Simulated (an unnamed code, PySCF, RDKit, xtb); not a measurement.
# Which structure has the formula C2H3BF?

Given the formula C2H3BF (odd number of electrons) and nothing else, which arrangement of the atoms is the most stable in the gas at 298.15 K, and what are its properties?

The funnel: GFN2-xTB relaxations, single points with a density functional, relaxations at B3LYP/6-31G*, harmonic vibrations, and a last energy at a higher level. All values are calculated.

8 further runs of the same task are left out: 2 that didn't finish, 6 set aside as unsound or not needed.

## 1. Candidates

A program enumerates the bonding patterns with one Lewis structure each (two rings at most, one unusual centre or charged pair), with their diastereomers. O–O, O–halogen and N–halogen bonds and N–N–N chains are not drawn. That gives 39 candidates.

c019 [B]C[CH]F; c031 [CH]=BCF; c062 [B]=CCF; c105 C/B=[C]\F; c186 [CH2]/B=C\F; c299 B/C=[C]/F; c353 [CH2]/B=C/F; c369 C/[C]=B\F; c427 F[C@@H]1B[CH]1; c445 [CH]C[B]F; c451 [BH]/C=C/F; c479 [CH]=[C+][BH2-]F; c483 B=[C]CF; c499 BC(=[CH])F; c534 F[C]1[BH2-][CH+]1; c536 F[C]1BC1; c545 [CH+]=[BH-][CH]F; c548 [BH][C@H]([CH])F; c582 [CH]=CBF; c611 [CH2+]/[BH-]=[C]\F; c636 B/[C]=C\F; c651 C/B=[C]/F; c660 [BH]C[C]F; c736 FB1[CH]C1; c753 [CH2+]/[BH-]=[C]/F; c781 C=C[B]F; c804 [BH3-]/[C+]=[C]/F; c810 C=[C]BF; c817 B/[C]=C/F; c841 F[C@@H]1[B]C1; c859 [B]=C(C)F; c883 [B][C@H]([CH2])F; c908 [BH]/C=C\F; c911 [CH]=[B-]([CH2+])F; c925 [BH]C(=C)F; c927 B/C=[C]\F; c955 [BH3-]/[C+]=[C]\F; c974 C/[C]=B/F; c995 F[BH-]1[CH][CH+]1.

Candidates are built by distance geometry, with a force field where one applies, in up to four conformers (letters a to d). 16 starts with atoms placed at random are added, to find patterns that the rules miss.

## 2. Search with GFN2-xTB

All 105 starts are relaxed the same way. One of them, c968 (atoms placed at random), in full:

start.xyz

```xyz
7
c968
C     -1.481510    -0.965890    -0.261230
C     -0.762090    -0.234460     2.026260
B      0.608210    -0.304360     0.177970
F     -1.353210     0.545170     0.584890
H      0.830820     0.271480     1.545420
H     -0.148890     0.677430     1.745010
H      1.163680    -1.617560     0.628500
```

Command:

```
$ xtb start.xyz --gfn 2 --opt --uhf 1
```

What it wrote, cut to the lines that bear on the results:

```text
* xtb version 6.7.1
[...]
          :  # basis functions                  19          :
[...]
          :  # electrons                        21          :
[...]
          :  Hamiltonian                  GFN2-xTB          :
[...]
          :  net charge                          0          :
          :  unpaired electrons                  1          :
[...]
   *** convergence criteria satisfied after 19 iterations ***
[...]
   *** GEOMETRY OPTIMIZATION CONVERGED AFTER 31 ITERATIONS ***
[...]
   *** convergence criteria satisfied after 3 iterations ***
[...]
         ::                     SUMMARY                     ::
         :::::::::::::::::::::::::::::::::::::::::::::::::::::
         :: total energy             -11.657972971922 Eh    ::
         :: gradient norm              0.000997308209 Eh/a0 ::
         :: HOMO-LUMO gap              3.278825762552 eV    ::
         ::.................................................::
         :: SCC energy               -11.796850674188 Eh    ::
         :: -> isotropic ES            0.028650198122 Eh    ::
         :: -> anisotropic ES          0.002325982276 Eh    ::
         :: -> anisotropic XC          0.001293570239 Eh    ::
         :: -> dispersion             -0.002379110204 Eh    ::
         :: repulsion energy           0.138877702266 Eh    ::
         :: add. restraining           0.000000000000 Eh    ::
         :: total charge              -0.000000000000 e     ::
         :::::::::::::::::::::::::::::::::::::::::::::::::::::
[...]
        11        1.0000           -0.3662641              -9.9666 (HOMO)
        12                         -0.2457695              -6.6877 (LUMO)
[...]
     #   Z          covCN         q      C6AA      α(0)
     1   6          1.889    -0.085    33.453     9.341
     2   6          2.689     0.127    25.195     8.215
     3   5          2.784     0.180    18.581     7.207
     4   9          0.785    -0.209    11.327     3.975
     5   1          0.939    -0.040     3.850     3.068
     6   1          0.925     0.073     2.050     2.239
     7   1          0.939    -0.047     4.005     3.129
[...]
     #   Z sym  total        # sym  WBO       # sym  WBO       # sym  WBO
 ---------------------------------------------------------------------------
     1   6      3.585 --     2      1.924     3      1.423     4      0.106
     2   6      3.882 --     1      1.924     4      0.953     6      0.918
     3   5      3.365 --     1      1.423     7      0.923     5      0.916
     4   9      1.112 --     2      0.953     1      0.106
     5   1      0.997 --     3      0.916
     6   1      0.993 --     2      0.918
     7   1      0.997 --     3      0.923
 ---------------------------------------------------------------------------
[...]
molecular dipole:
                 x           y           z       tot (Debye)
 q only:        0.472      -0.351       0.352
   full:        0.346      -0.317       0.488       1.720
molecular quadrupole (traceless):
[...]
          | TOTAL ENERGY              -11.657972971922 Eh   |
          | GRADIENT NORM               0.000997308209 Eh/α |
          | HOMO-LUMO GAP               3.278825762552 eV   |
           -------------------------------------------------
[...]
```

## 3. Distinct minima at GFN2-xTB

100 of the 105 relaxations converged; 69 ended on a minimum already found. 31 distinct structures remain, the lowest 22 here:

| label | start | SMILES after | spin | energy (kcal/mol) | note |
| --- | --- | --- | --- | --- | --- |
| c369b | drawn and random | C=[C]BF | doublet | 0.0 | bonds changed |
| c781c | drawn | C=C[B]F | doublet | 12.7 |  |
| c995b | drawn and random | F[BH-]1[CH][CH+]1 | doublet | 14.8 |  |
| c582b | drawn and random | [CH]=CBF | doublet | 16.0 |  |
| c582a | drawn | [CH]=CBF | doublet | 16.0 |  |
| c911b | drawn | FB1[CH]C1 | doublet | 19.1 | bonds changed |
| c479b | drawn | [CH]=[C+][BH2-]F | doublet | 22.0 |  |
| c636b | drawn and random | B/[C]=C\F | doublet | 33.6 |  |
| c908a | drawn and random | [BH]/C=C\F | doublet | 37.8 |  |
| c451b | drawn | [BH]/C=C/F | doublet | 38.4 |  |
| c660c | drawn and random | F[C]1BC1 | doublet | 40.2 | bonds changed |
| c316 | random and drawn | F[C@@H]1B[CH]1 | doublet | 40.9 |  |
| c483b | drawn | B=[C]CF | doublet | 41.2 |  |
| c753a | drawn and random | [CH2][B][CH]F | doublet | 43.3 | bonds changed |
| c548a | drawn and random | F[C@@H]1B[CH]1 | doublet | 44.0 | bonds changed |
| c925a | drawn | [BH]C(=C)F | doublet | 45.3 |  |
| c927a | drawn | B/C=[C]\F | doublet | 45.8 |  |
| c651a | drawn | C/B=[C]/F | doublet | 46.4 |  |
| c534b | drawn | F[C]1[BH2-][CH+]1 | doublet | 48.0 |  |
| c299a | drawn | B/C=[C]/F | doublet | 48.3 |  |
| c955a | drawn | [BH3-]/[C+]=[C]\F | doublet | 51.1 |  |
| c499a | drawn | BC(=[CH])F | doublet | 52.2 |  |

GFN2-xTB has no spin polarisation, so it can't rank spin states and is rough for open shells.

## 4. Second filter: single points

A choice of the minima (the low ones first, few conformers of a pattern, up to a cap) and the lowest that fell apart get a single point at r2SCAN-D4/def2-SVP on the tight-binding geometry, and one at HF/STO-3G for comparison. The first, c369b:

input.yaml

```yaml
crystal:
  periodic: [false, false, false]
  atoms:
    - symbol: C
      position_ang: [-1.078570, 3.442706, 3.224300]
    - symbol: C
      position_ang: [-1.403841, 2.838656, 2.138857]
    - symbol: B
      position_ang: [-1.805089, 2.124375, 0.904084]
    - symbol: F
      position_ang: [-1.143238, 2.354417, -0.234523]
    - symbol: H
      position_ang: [-0.349463, 3.050864, 3.926870]
    - symbol: H
      position_ang: [-2.689436, 1.352141, 0.864774]
    - symbol: H
      position_ang: [-1.502865, 4.394969, 3.523755]
basis:
  gaussian: {orbitals: def2-SVP}
magnetization: {spin_polarized: true, initial_magnetization: 1}
hamiltonian: {xc: r2scan, dispersion: d4}
scf: {lower_state_search: off}
```

Command:

```
$ dft run input.yaml --threads 1 --pin off --max-ram 2610MiB --events-out events.jsonl --progress --plain --runs-dir runs
```

What it wrote, cut to the lines that bear on the results:

```text
Warning: RAYON_NUM_THREADS=1 ignored (pool sized by the plan → 1); use --threads N
Functional definition: r2SCAN
  name "r2SCAN"
[...]
792 factors; their error is unknown
[...]
mean field -5507.81421933 eV, -202.4084392297 hartree, gradient 6.3e-6 eV, S^2 0.758738; 0 other end points of the search recorded, 0 dependent functions left out
reference -5507.81422878 eV, -202.4084395772 hartree; 15, 14 occupied and 56, 57 virtual orbitals, 792 factors
Total energy: -5507.83604194 eV, -202.4092411959 hartree
Checks for a lower state left out: stability, starts, cluster_reference, orbital_swaps, neighbouring_geometries, increment
```

It took 3 s on 1 thread of Arm Neoverse V1, shared host.

Relative energies in kcal/mol, each column from its lowest structure that stays in one piece:

| label | SMILES | spin | GFN2-xTB | HF/STO-3G | r2SCAN-D4/def2-SVP |
| --- | --- | --- | --- | --- | --- |
| c369b | C=[C]BF | doublet | 0.0 | 0.0 | 0.0 |
| c781c | C=C[B]F | doublet | 12.7 | 10.5 | 7.6 |
| c582a | [CH]=CBF | doublet | 16.0 | 2.4 | 9.9 |
| c582b | [CH]=CBF | doublet | 16.0 | 2.2 | 10.3 |
| c911b | FB1[CH]C1 | doublet | 19.1 | 17.2 | 12.1 |
| c995b | F[BH-]1[CH][CH+]1 | doublet | 14.8 | 45.5 | 20.4 |
| c479b | [CH]=[C+][BH2-]F | doublet | 22.0 | 73.2 | 44.6 |
| c710 | [BH2][C][CH].[F] ‡ | doublet | 69.6 | 71.0 | 112.8 |

‡ marks the bonded skeleton alone, with all bonds drawn single: no Lewis structure was assigned that passes a check against the bond lengths.

## 5. Refinement at B3LYP/6-31G*

5 candidates are relaxed at B3LYP/6-31G* (chosen among the lowest in one piece). The first, c369b:

input.yaml

```yaml
crystal:
  periodic: [false, false, false]
  atoms:
    - {symbol: C, position_ang: [-1.078570, 3.442706, 3.224300]}
    - {symbol: C, position_ang: [-1.403841, 2.838656, 2.138857]}
    - {symbol: B, position_ang: [-1.805089, 2.124375, 0.904084]}
    - {symbol: F, position_ang: [-1.143238, 2.354417, -0.234523]}
    - {symbol: H, position_ang: [-0.349463, 3.050864, 3.926870]}
    - {symbol: H, position_ang: [-2.689436, 1.352141, 0.864774]}
    - {symbol: H, position_ang: [-1.502865, 4.394969, 3.523755]}
basis:
  gaussian: {orbitals: 6-31G_st_-spherical.json}
magnetization: {spin_polarized: true, initial_magnetization: 1}
hamiltonian: {xc: {name: B3LYP}}
relax: {f_tol: 0.003}
```

The basis set 6-31G* is read from a file made from the Basis Set Exchange's data (not shown).

Command:

```
$ dft run input.yaml --threads 1 --pin off --max-ram 2610MiB --events-out events.jsonl --progress --plain --runs-dir runs
```

What it wrote, cut to the lines that bear on the results:

```text
Warning: RAYON_NUM_THREADS=1 ignored (pool sized by the plan → 1); use --threads N
[...]
Functional definition: B3LYP
  name "B3LYP"
[...]
725 factors; integrals over basis functions are off by at most 3.9e-4 eV
[...]
mean field -5514.99632473 eV, -202.6723767352 hartree, gradient 2.9e-5 eV, S^2 0.755935; 0 other end points of the search recorded, 0 dependent functions left out
[...]
reference -5514.99649771 eV, -202.6723830919 hartree; 15, 14 occupied and 47, 48 virtual orbitals, 725 factors
relax step   1: F+E_penalty+E_count = -5514.99632473 eV  Δ(F+E_penalty+E_count) = +0.000e0 eV  max|allowed force component| = 8.477e-1 eV/Å  Δτ_max = 0.0000 Å  (31 SCF iters, accepted)
[...]
relax step   6: F+E_penalty+E_count = -5515.02605901 eV  Δ(F+E_penalty+E_count) = -9.922e-4 eV  max|allowed force component| = 4.406e-2 eV/Å  Δτ_max = 0.0097 Å  (30 SCF iters, accepted)
[...]
mean field -5515.02633782 eV, -202.6734796958 hartree, gradient 8.3e-6 eV, S^2 0.756578; 1 other end points of the search recorded, 0 dependent functions left out
[...]
reference -5515.02651192 eV, -202.6734860937 hartree; 15, 14 occupied and 47, 48 virtual orbitals, 725 factors
Total energy: -5515.02651192 eV, -202.6734860937 hartree
Atom 0 at    -1.074044     3.452263     3.244005 Å, force     0.000642    -0.000728    -0.000194 eV/Å
Atom 1 at    -1.390641     2.848901     2.135046 Å, force    -0.000096    -0.000246    -0.000678 eV/Å
Atom 2 at    -1.798718     2.123571     0.881773 Å, force    -0.000466    -0.000538     0.000439 eV/Å
Atom 3 at    -1.145039     2.341592    -0.265659 Å, force     0.000310     0.000490     0.000089 eV/Å
Atom 4 at    -0.342316     3.040103     3.944326 Å, force     0.000329     0.000071     0.000494 eV/Å
Atom 5 at    -2.704195     1.343406     0.873087 Å, force    -0.000316    -0.000351    -0.000557 eV/Å
Atom 6 at    -1.517550     4.408293     3.535538 Å, force    -0.000403     0.001303     0.000406 eV/Å
Dipole moment:     0.016640     0.125944     0.373334 e Å
```

Wall time 23 s (1 thread of Arm Neoverse V1, shared host).

Energy change by step (eV): 0.0000, -0.0267, 0.0590, -0.0287, -0.0287, -0.0297, -0.0300.

After the run. Bond lengths: C1–C2 1.302 Å, C2–B3 1.504 Å, B3–F4 1.338 Å, C1–H5 1.094 Å, B3–H6 1.195 Å, C1–H7 1.093 Å. Angles: C1–C2–B3 177.8°, C2–B3–F4 120.2°, C2–C1–H5 122.3°, C2–C1–H7 122.3°, C2–B3–H6 121.8°, F4–B3–H6 118.0°, H5–C1–H7 115.5°.

## 6. The relaxed candidates

| label | spin | r2SCAN-D4/def2-SVP (kcal/mol) | B3LYP/6-31G*, relaxed (kcal/mol) | time |
| --- | --- | --- | --- | --- |
| c369b | doublet | 0.0 | 0.0 | 23 s |
| c781c | doublet | 7.6 | 8.8 | 83 s |
| c582a | doublet | 9.9 | 10.9 | 24 s |
| c582b | doublet | 10.3 | 11.6 | 29 s |
| c911b | doublet | 12.1 | 17.4 | 53 s |

c369b: Bond lengths: C1–C2 1.302 Å, C2–B3 1.504 Å, B3–F4 1.338 Å, C1–H5 1.094 Å, B3–H6 1.195 Å, C1–H7 1.093 Å. Angles: C1–C2–B3 177.8°, C2–B3–F4 120.2°, C2–C1–H5 122.3°, C2–C1–H7 122.3°, C2–B3–H6 121.8°, F4–B3–H6 118.0°, H5–C1–H7 115.5°.

c781c: Bond lengths: C1–C2 1.344 Å, C2–B3 1.554 Å, B3–F4 1.325 Å, C1–H5 1.088 Å, C1–H6 1.089 Å, C2–H7 1.089 Å. Angles: C1–C2–B3 120.7°, C2–B3–F4 121.4°, C1–C2–H7 119.1°, B3–C2–H7 120.2°, C2–C1–H5 121.1°, C2–C1–H6 122.8°, H5–C1–H6 116.0°.

c582a: Bond lengths: C1–C2 1.321 Å, C2–B3 1.553 Å, B3–F4 1.332 Å, C1–H5 1.086 Å, C2–H6 1.094 Å, B3–H7 1.197 Å. Angles: C1–C2–B3 119.8°, C2–B3–F4 119.7°, C1–C2–H6 120.0°, B3–C2–H6 120.1°, C2–C1–H5 135.0°, C2–B3–H7 122.7°, F4–B3–H7 117.6°.

c582b: Bond lengths: C1–C2 1.321 Å, C2–B3 1.557 Å, B3–F4 1.333 Å, C1–H5 1.086 Å, C2–H6 1.093 Å, B3–H7 1.198 Å. Angles: C1–C2–B3 121.2°, C2–B3–F4 120.0°, C1–C2–H6 119.7°, B3–C2–H6 119.1°, C2–C1–H5 134.9°, C2–B3–H7 122.8°, F4–B3–H7 117.2°.

## 7. Are they minima? Harmonic frequencies

The lowest few in one piece go on as finalists (c582b, c911b drop out). Harmonic vibrations at B3LYP/6-31G* test each finalist and give the zero-point energy and the thermal terms. The first, c369b:

input.yaml

```yaml
basis:
  gaussian:
    orbitals: 6-31G_st_-spherical.json
crystal:
  periodic: [false, false, false]
  atoms:
    - {symbol: C, position_ang: [-1.074044, 3.452263, 3.244005]}
    - {symbol: C, position_ang: [-1.390641, 2.848901, 2.135046]}
    - {symbol: B, position_ang: [-1.798718, 2.123571, 0.881773]}
    - {symbol: F, position_ang: [-1.145039, 2.341592, -0.265659]}
    - {symbol: H, position_ang: [-0.342316, 3.040103, 3.944326]}
    - {symbol: H, position_ang: [-2.704195, 1.343406, 0.873087]}
    - {symbol: H, position_ang: [-1.517550, 4.408293, 3.535538]}
magnetization:
  spin_polarized: true
  initial_magnetization: 1
hamiltonian:
  xc: {name: B3LYP}
scf:
  lower_state_search: "off"
phonons: {}
```

The basis set 6-31G* is read from a file made from the Basis Set Exchange's data (not shown).

Command:

```
$ dft run input.yaml --threads 1 --pin off --max-ram 2610MiB --events-out events.jsonl --progress --plain --runs-dir runs
```

What it wrote, cut to the lines that bear on the results:

```text
Warning: RAYON_NUM_THREADS=1 ignored (pool sized by the plan → 1); use --threads N
[... 2 set-up lines as earlier in the session ...]
[...]
725 factors; integrals over basis functions are off by at most 4.3e-4 eV
[...]
mean field -5515.02633785 eV, -202.6734796968 hartree, gradient 4.2e-6 eV, S^2 0.756578; 0 other end points of the search recorded, 0 dependent functions left out
[...]
reference -5515.02651196 eV, -202.6734860954 hartree; 15, 14 occupied and 47, 48 virtual orbitals, 725 factors
[...]
725 factors; integrals over basis functions are off by at most 4.3e-4 eV
mean field -5515.02624233 eV, -202.6734761866 hartree, gradient 2.0e-6 eV, S^2 0.756598; 0 other end points of the search recorded, 0 dependent functions left out
[...]
reference -5515.02641645 eV, -202.6734825853 hartree; 15, 14 occupied and 47, 48 virtual orbitals, 725 factors
[...]
725 factors; integrals over basis functions are off by at most 4.3e-4 eV
[...]
Total energy: -5515.02651196 eV, -202.6734860954 hartree
Atom 0 at    -1.074044     3.452263     3.244005 Å, force     0.000653    -0.000737    -0.000186 eV/Å
Atom 1 at    -1.390641     2.848901     2.135046 Å, force    -0.000105    -0.000259    -0.000699 eV/Å
Atom 2 at    -1.798718     2.123571     0.881773 Å, force    -0.000480    -0.000534     0.000474 eV/Å
Atom 3 at    -1.145039     2.341592    -0.265659 Å, force     0.000324     0.000494     0.000065 eV/Å
Atom 4 at    -0.342316     3.040103     3.944326 Å, force     0.000328     0.000072     0.000496 eV/Å
Atom 5 at    -2.704195     1.343406     0.873087 Å, force    -0.000313    -0.000351    -0.000557 eV/Å
Atom 6 at    -1.517550     4.408293     3.535538 Å, force    -0.000408     0.001315     0.000408 eV/Å
Dipole moment:     0.016640     0.125944     0.373333 e Å
Vibrations: 198.98 214.10 257.52 530.78 832.55 885.25 896.68 930.53 1113.44 1323.71 1436.77 1864.32 2669.82 3090.16 3145.27 cm⁻¹, zero-point energy 1.202020 eV
Checks for a lower state left out: stability, starts, cluster_reference, orbital_swaps, neighbouring_geometries, increment
```

It took 74 s on 1 thread of Arm Neoverse V1, shared host.

## 8. Thermal terms of the finalists

At 298.15 K and 1 atm, ideal gas, rigid rotor and harmonic oscillator:

| label | SMILES | spin | point group | lowest mode (cm⁻¹) | zero-point (kcal/mol) | G − E (kcal/mol) |
| --- | --- | --- | --- | --- | --- | --- |
| c369b | C=[C]BF | doublet | Cs | 199 | 27.7 | 10.4 |
| c781c | C=C[B]F | doublet | Cs | 77 | 29.6 | 12.1 |
| c582a | [CH]=CBF | doublet | Cs | 122 | 27.9 | 10.6 |

## 9. Last filter: a higher level

Each finalist gets a single point at CCSD(T)/def2-SVP + MP2/def2-TZVPP - MP2/def2-SVP.

c369b, CCSD(T)/def2-SVP:

input.yaml, as its differences from that of step 7:

```diff
@@ -1,4 +1 @@
-basis:
-  gaussian:
-    orbitals: 6-31G_st_-spherical.json
 crystal:
@@ -13,2 +10,11 @@
     - {symbol: H, position_ang: [-1.517550, 4.408293, 3.535538]}
+basis:
+  gaussian:
+    orbitals: def2-SVP
+scf:
+  omitted_lower_state_checks: [cluster_reference]
+correlation:
+  method: ccsd_t
+  frozen_orbitals: {C: 1, H: 0, F: 1, B: 1}
+total_charge: 0
 magnetization:
@@ -16,6 +22 @@
   initial_magnetization: 1
-hamiltonian:
-  xc: {name: B3LYP}
-scf:
-  lower_state_search: "off"
-phonons: {}
```

Command:

```
$ dft run input.yaml --threads 1 --pin off --max-ram 2610MiB --events-out events.jsonl --progress --plain --runs-dir runs
```

What it wrote, cut to the lines that bear on the results:

```text
Warning: RAYON_NUM_THREADS=1 ignored (pool sized by the plan → 1); use --threads N
Functional definition: HF
  name "HF"
[...]
714 factors; integrals over basis functions are off by at most 1.2e-3 eV
[...]
mean field -5481.34227965 eV, -201.4356133900 hartree, gradient 8.2e-6 eV, S^2 0.922957; 0 other end points of the search recorded, 0 dependent functions left out
4 core orbitals not correlated: weight in the atoms' cores, before any rotation towards them, 1.000 or more for the frozen orbitals, at most 0.000 for the correlated occupied ones
reference -5481.34227965 eV, -201.4356133900 hartree; 11, 10 occupied and 56, 57 virtual orbitals, 714 factors
second order -13.28195474 eV of doubles, -0.00000000 eV of singles
cycle   1  -13.83030296 eV  change   -5.5e-1 eV  update   1.0e-1
[...]
cycle  13  -14.47915891 eV  change   -1.0e-5 eV  update   7.1e-6
perturbative correction -0.41241430 eV, -0.0151559458 hartree
Total energy: -5496.23385285 eV, -201.9828686113 hartree
Checks for a lower state left out: cluster_reference
```

It took 11 s on 1 thread of Arm Neoverse V1, shared host.

## 10. c369b at MP2/def2-TZVPP

input.yaml, as its differences from that of step 9:

```diff
@@ -12,8 +12,3 @@
   gaussian:
-    orbitals: def2-SVP
-scf:
-  omitted_lower_state_checks: [cluster_reference]
-correlation:
-  method: ccsd_t
-  frozen_orbitals: {C: 1, H: 0, F: 1, B: 1}
+    orbitals: def2-TZVPP
 total_charge: 0
@@ -22 +17,4 @@
   initial_magnetization: 1
+correlation:
+  method: mp2
+  frozen_orbitals: {C: 1, H: 0, F: 1, B: 1}
```

Command:

```
$ dft run input.yaml --threads 1 --pin off --max-ram 2610MiB --events-out events.jsonl --progress --plain --runs-dir runs
```

What it wrote:

```text
Warning: RAYON_NUM_THREADS=1 ignored (pool sized by the plan → 1); use --threads N
[... 2 set-up lines as earlier in the session ...]
  exchange = exact_x
  correlation = 0
1016 factors; integrals over basis functions are off by at most 9.2e-4 eV
mean field evaluation 1: about -5485.1417 eV, gradient 2.2e1 eV
mean field evaluation 2: about -5485.1474 eV, gradient 2.2e1 eV
mean field evaluation 4: about -5487.7140 eV, gradient 3.0e0 eV
mean field evaluation 8: about -5487.8354 eV, gradient 4.4e-1 eV
mean field evaluation 16: about -5487.8811 eV, gradient 4.1e-5 eV
mean field -5487.88114397 eV, -201.6759122214 hartree, gradient 2.3e-6 eV, S^2 0.907003; 0 other end points of the search recorded, 0 dependent functions left out
4 core orbitals not correlated: weight in the atoms' cores, before any rotation towards them, 1.000 or more for the frozen orbitals, at most 0.000 for the correlated occupied ones
reference -5487.88114397 eV, -201.6759122214 hartree; 11, 10 occupied and 151, 152 virtual orbitals, 1016 factors
second order -16.89574925 eV of doubles, -0.00000000 eV of singles
Total energy: -5504.77689322 eV, -202.2968195539 hartree
```

Wall time 4.8 s (1 thread of Arm Neoverse V1, shared host).

(Continued in part 2 of 2.)
